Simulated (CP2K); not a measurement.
# CH8BNOSi (SMILES B[Si](C)(N)O) at PM3, part 2 of 2

CP2K 2026.2. Earlier steps stand in the parts before.

## (3) The doublet cation, same level

The input, run.inp:

```
&GLOBAL
   PROJECT run
   RUN_TYPE ENERGY_FORCE
   PRINT_LEVEL MEDIUM
&END GLOBAL

&FORCE_EVAL
   METHOD QS
   &DFT
      CHARGE 1
      MULTIPLICITY 2
      UKS T
      &QS
         METHOD PM3
         EPS_DEFAULT 1.0E-10
         &SE
            &COULOMB
               CUTOFF [angstrom] 50
               RC_RANGE [angstrom] 0
            &END COULOMB
            &EXCHANGE
               CUTOFF [angstrom] 50
               RC_RANGE [angstrom] 0
            &END EXCHANGE
         &END SE
      &END QS
      &POISSON
         PERIODIC NONE
         POISSON_SOLVER ANALYTIC
      &END POISSON
      &SCF
         SCF_GUESS ATOMIC
         EPS_SCF 1.0E-07
         MAX_SCF 50
         &OT ON
            MINIMIZER DIIS
            PRECONDITIONER FULL_SINGLE_INVERSE
         &END OT
         &OUTER_SCF
            EPS_SCF 1.0E-07
            MAX_SCF 8
         &END OUTER_SCF
      &END SCF
      &PRINT
         &MOMENTS
            PERIODIC F
            REFERENCE COM
            MAX_MOMENT 1
         &END MOMENTS
         &MO_CUBES
            NLUMO 3
            NHOMO -1
            WRITE_CUBE F
         &END MO_CUBES
         &HIRSHFELD OFF
         &END HIRSHFELD
      &END PRINT
   &END DFT
   &SUBSYS
      &CELL
         ABC [angstrom] 11.6 11.8 12.7
         PERIODIC NONE
      &END CELL
      &COORD
         B     -0.387500     1.016800     1.551000
         Si     0.379500    -0.007800     0.138900
         C     -0.772400    -0.041600    -1.366800
         N      0.712600    -1.661300     0.734300
         O      1.897700     0.674300    -0.312600
         H      0.119500     1.223200     2.569600
         H     -1.462700     1.565900     1.362000
         H     -1.675700    -0.475100    -1.078300
         H     -0.897400     1.007700    -1.679500
         H     -0.267300    -0.650100    -2.129200
         H      1.037700    -2.217000    -0.032200
         H     -0.287300    -2.067600     0.941600
         H      1.623700     1.597800    -0.684100
      &END COORD
      &TOPOLOGY
         &CENTER_COORDINATES
         &END CENTER_COORDINATES
      &END TOPOLOGY
   &END SUBSYS
   &PRINT
      &FORCES ON
      &END FORCES
   &END PRINT
&END FORCE_EVAL
```

Launch:

```sh
OMP_NUM_THREADS=1 cp2k.psmp -i run.inp > run.out 2>&1
```

The program printed:

```text
CP2K| version string:                                       CP2K version 2026.2
 CP2K| Input file name                                                   run.inp

 GLOBAL| Basis set file name                                           BASIS_SET
 GLOBAL| Potential file name                                           POTENTIAL
 GLOBAL| Coordinate file name                                      __STD_INPUT__
 GLOBAL| Method name                                                        CP2K
 GLOBAL| Project name                                                        run
 GLOBAL| Run type                                                   ENERGY_FORCE
 GLOBAL| FFT library                                                       FFTW3
 GLOBAL| Diagonalization library                                       ScaLAPACK
 GLOBAL| Global print level                                               MEDIUM
 GLOBAL| Total number of message passing processes                             1
 GLOBAL| Number of threads for this process                                    1
 GLOBAL| CPU model name                                                  UNKNOWN

 CELL| Volume [angstrom^3]:                                          1738.376000
 CELL| Vector a [angstrom]:      11.600     0.000     0.000   |a| =    11.600000
 CELL| Vector b [angstrom]:       0.000    11.800     0.000   |b| =    11.800000
 CELL| Vector c [angstrom]:       0.000     0.000    12.700   |c| =    12.700000
 CELL| Angle (b,c), alpha [degree]:                                    90.000000
 CELL| Angle (a,c), beta  [degree]:                                    90.000000
 CELL| Angle (a,b), gamma [degree]:                                    90.000000
 CELL| Numerically orthorhombic:                                             YES
 CELL| Periodicity                                                          NONE

 GENERATE|  Preliminary Number of Bonds generated:                             0
 GENERATE|  Achieved consistency in connectivity generation.

                                   2008 - 2015

 SEMIEMPIRICAL|                             Coulomb Integral cutoff/taper values
 SEMIEMPIRICAL| Cutoff [a.u.]                                             94.486
 SEMIEMPIRICAL| Taper  [a.u.]                                             94.486
 SEMIEMPIRICAL| Range  [a.u.]                                              0.000

 SEMIEMPIRICAL|                            Exchange Integral cutoff/taper values
 SEMIEMPIRICAL| Cutoff [a.u.]                                             94.486
 SEMIEMPIRICAL| Taper  [a.u.]                                             94.486
 SEMIEMPIRICAL| Range  [a.u.]                                              0.000

 ATOMIC KIND INFORMATION

  1. Atomic kind: B                                     Number of atoms:       1

     Orbital Basis Set                                              Boron_STO-6G

       Number of orbital shell sets:                                           2
       Number of orbital shells:                                               2
       Number of primitive Cartesian functions:                               12
       Number of Cartesian basis functions:                                    4
       Number of spherical basis functions:                                    4
       Norm type:                                                              2

     AE Potential information for                                          Boron
       Gaussian exponent of the core charge distribution:               2.974420
       Electronic configuration (s p d ...):                       2   1   0   0

  2. Atomic kind: Si                                    Number of atoms:       1

     Orbital Basis Set                                            Silicon_STO-6G

       Number of orbital shell sets:                                           2
       Number of orbital shells:                                               2
       Number of primitive Cartesian functions:                               12
       Number of Cartesian basis functions:                                    4
       Number of spherical basis functions:                                    4
       Norm type:                                                              2

     AE Potential information for                                        Silicon
       Gaussian exponent of the core charge distribution:               1.623245
       Electronic configuration (s p d ...):                       2   2   0   0

  3. Atomic kind: C                                     Number of atoms:       1

     Orbital Basis Set                                             Carbon_STO-6G

       Number of orbital shell sets:                                           2
       Number of orbital shells:                                               2
       Number of primitive Cartesian functions:                               12
       Number of Cartesian basis functions:                                    4
       Number of spherical basis functions:                                    4
       Norm type:                                                              2

     AE Potential information for                                         Carbon
       Gaussian exponent of the core charge distribution:               3.373250
       Electronic configuration (s p d ...):                       2   2   0   0

  4. Atomic kind: N                                     Number of atoms:       1

     Orbital Basis Set                                           Nitrogen_STO-6G

[... 129 lines left out ...]
  Step     Update method      Time    Convergence         Total energy    Change
[... 14 lines left out ...]
  Total energy [eV]:                                         -819.78355851349386
[... 2 lines left out ...]
  Heat of formation [kcal/mol]:                               148.50779400056157
[... 1 line left out ...]
  outer SCF iter =    1 RMS gradient =   0.16E-02 energy =        -30.1264927515
[... 11 lines left out ...]
  ----------------------------------- OT ---------------------------------------

  Step     Update method      Time    Convergence         Total energy    Change
  ------------------------------------------------------------------------------
     1 OT DIIS     0.80E-01    0.0     0.00525257       -30.1292955697 -2.80E-03
     2 OT DIIS     0.80E-01    0.0     0.00469524       -30.1309901074 -1.69E-03
     3 OT DIIS     0.80E-01    0.0     0.00264395       -30.1372270284 -6.24E-03
[... 46 lines of this table left out ...]
    50 OT DIIS     0.80E-01    0.0     0.00000032       -30.1471811787 -2.79E-11

  Leaving inner SCF loop after reaching    50 steps.

  Core-core repulsion energy [eV]:                           1988.84305125243304
  Core Hamiltonian energy [eV]:                             -1254.15617656178961
  Two-electron integral energy [eV]:                        -3110.06678787405872
  Electronic energy [eV]:                                   -2809.18957049881919

  Total energy [eV]:                                         -820.34651924638592

  Atomic reference energy [eV]:                               826.22346546266408
  Heat of formation [kcal/mol]:                               135.52561006364786

  outer SCF iter =    2 RMS gradient =   0.32E-06 energy =        -30.1471811787

  ----------------------------------- OT ---------------------------------------
  Minimizer      : DIIS                : direct inversion
                                         in the iterative subspace
                                         using   7 DIIS vectors
                                         safer DIIS on
  Preconditioner : FULL_SINGLE_INVERSE : inversion of
                                         H + eS - 2*(Sc)(c^T*H*c+const)(Sc)^T
  Precond_solver : DEFAULT
  stepsize       :    0.08000000                  energy_gap     :    0.08000000
  eps_taylor     :   0.10000E-15                  max_taylor     :             4
  ----------------------------------- OT ---------------------------------------

  Step     Update method      Time    Convergence         Total energy    Change
  ------------------------------------------------------------------------------
     1 OT DIIS     0.80E-01    0.0     0.00000024       -30.1471811787 -5.46E-11
     2 OT DIIS     0.80E-01    0.0     0.00000023       -30.1471811787 -4.19E-12
     3 OT DIIS     0.80E-01    0.0     0.00000016       -30.1471811788 -2.11E-11
     4 OT DIIS     0.80E-01    0.0     0.00000011       -30.1471811788 -1.55E-11
     5 OT DIIS     0.80E-01    0.0     0.00000007       -30.1471811788 -6.20E-12

  *** SCF run converged in     5 steps ***

  Core-core repulsion energy [eV]:                           1988.84305125243304
  Core Hamiltonian energy [eV]:                             -1254.15637952733141
  Two-electron integral energy [eV]:                        -3110.06638194850302
  Electronic energy [eV]:                                   -2809.18957050158269

  Total energy [eV]:                                         -820.34651924914988

  Atomic reference energy [eV]:                               826.22346546266408
  Heat of formation [kcal/mol]:                               135.52560999991042

  outer SCF iter =    3 RMS gradient =   0.75E-07 energy =        -30.1471811788
  outer SCF loop converged in   3 iterations or  105 steps

 POPULATION ANALYSIS

 # Atom  Element  Kind  Atomic population (alpha,beta)   Net charge  Spin moment
      1     B        1           1.421260     1.417123     0.161618     0.004137
      2     Si       2           1.540664     1.674856     0.784480    -0.134193
      3     C        3           2.282375     2.021285    -0.303660     0.261091
[... 9 lines of this table left out ...]
     13     H        6           0.382729     0.383260     0.234011    -0.000531
 # Total charge and spin        15.000000    14.000000     1.000000

 SE_DIPOLE| Dipole type                                             non-periodic
 SE_DIPOLE| Moment [a.u.]           0.76805060       1.64424558      -0.19379511
 SE_DIPOLE| Moment [Debye]          1.95218971       4.17925500      -0.49257799
 SE_DIPOLE| Derivative [a.u.]       0.00000000       0.00000000       0.00000000

 *** WARNING in qs_scf_post_se.F:140 :: Printing of MO cube files not ***
 *** implemented for Semi-Empirical method.                           ***

 ENERGY| Total FORCE_EVAL ( QS ) energy [hartree]            -30.147181178791499

 FORCES| Atomic forces [hartree/bohr]
 FORCES|   Atom     x               y               z               |f|
 FORCES|      1 -2.69890290E-02  1.17885765E-02 -8.38733339E-03   3.06223053E-02
 FORCES|      2  3.46292513E-02  4.80980662E-02  1.29996952E-02   6.06761987E-02
 FORCES|      3  4.03159961E-02 -1.59022060E-03  2.04334224E-03   4.03990543E-02
[... 10 lines of this table left out ...]
 FORCES| Sum    -1.94289029E-16 -8.32667268E-17 -8.04911693E-16
 FORCES| Total atomic force                                       8.32204547E-16

 MEMORY| Estimated peak process memory [MiB]                                 139

 -------------------------------------------------------------------------------
 ----                             MULTIGRID INFO                            ----
 -------------------------------------------------------------------------------
 total grid count     :          4422              cutoff [a.u.]            1.00

 -------------------------------------------------------------------------------
 -                                                                             -
 -                                T I M I N G                                  -
 -                                                                             -
 -------------------------------------------------------------------------------
 SUBROUTINE                       CALLS  ASD         SELF TIME        TOTAL TIME
                                MAXIMUM       AVERAGE  MAXIMUM  AVERAGE  MAXIMUM
 CP2K                                 1  1.0    0.004    0.004    2.222    2.222
 qs_forces                            1  2.0    0.000    0.000    2.211    2.211
 qs_energies                          1  3.0    0.000    0.000    2.206    2.206
 scf_env_do_scf                       1  4.0    0.000    0.000    2.200    2.200
 scf_env_do_scf_inner_loop          105  5.0    0.006    0.006    2.153    2.153
 qs_scf_new_mos                     105  6.0    0.001    0.001    1.956    1.956
 qs_scf_loop_do_ot                  105  7.0    0.001    0.001    1.955    1.955
 ot_scf_mini                        105  8.0    0.002    0.002    1.859    1.859
 dbcsr_multiply_generic            4419 11.2    0.108    0.108    1.677    1.677
 ot_mini                            105  9.0    0.001    0.001    1.281    1.281
 qs_ot_get_derivative               210 10.0    0.001    0.001    1.063    1.063
 make_m2s                          8838 12.2    0.052    0.052    0.694    0.694
 qs_ot_get_derivative_diag          143 11.0    0.003    0.003    0.550    0.550
 multiply_cannon                   4419 12.2    0.266    0.266    0.468    0.468
 qs_ot_get_p                        216  8.9    0.001    0.001    0.414    0.414
 -------------------------------------------------------------------------------

 -------------------------------------------------------------------------------
```

Run time: 2.6 s. Hardware: 1 thread of Arm Neoverse N1, shared host; peak memory 0.14 GiB.

## (4) Outcome

What follows sums up all 2 parts.

Level: PM3.

| quantity | value |
| --- | --- |
| singlet CH8BNOSi: total energy | -30.46797 Eh |
| singlet CH8BNOSi: dipole moment | 2.62 D |
| singlet CH8BNOSi: heat of formation at this unrelaxed shape | -65.8 kcal/mol |
| singlet CH8BNOSi: largest force on an atom | 3.794 eV/Å |
| doublet cation: total energy | -30.14718 Eh |
| doublet cation: heat of formation at this unrelaxed shape | 135.5 kcal/mol |
| doublet cation: largest force on an atom | 5.389 eV/Å |
| vertical ionisation energy (to the doublet cation) | 8.729 eV |

Removing an electron at fixed nuclei costs 8.73 eV (201 kcal/mol). The largest force (singlet CH8BNOSi) is 3.79 eV/Å: the shape isn't a stationary point for this species at this level.
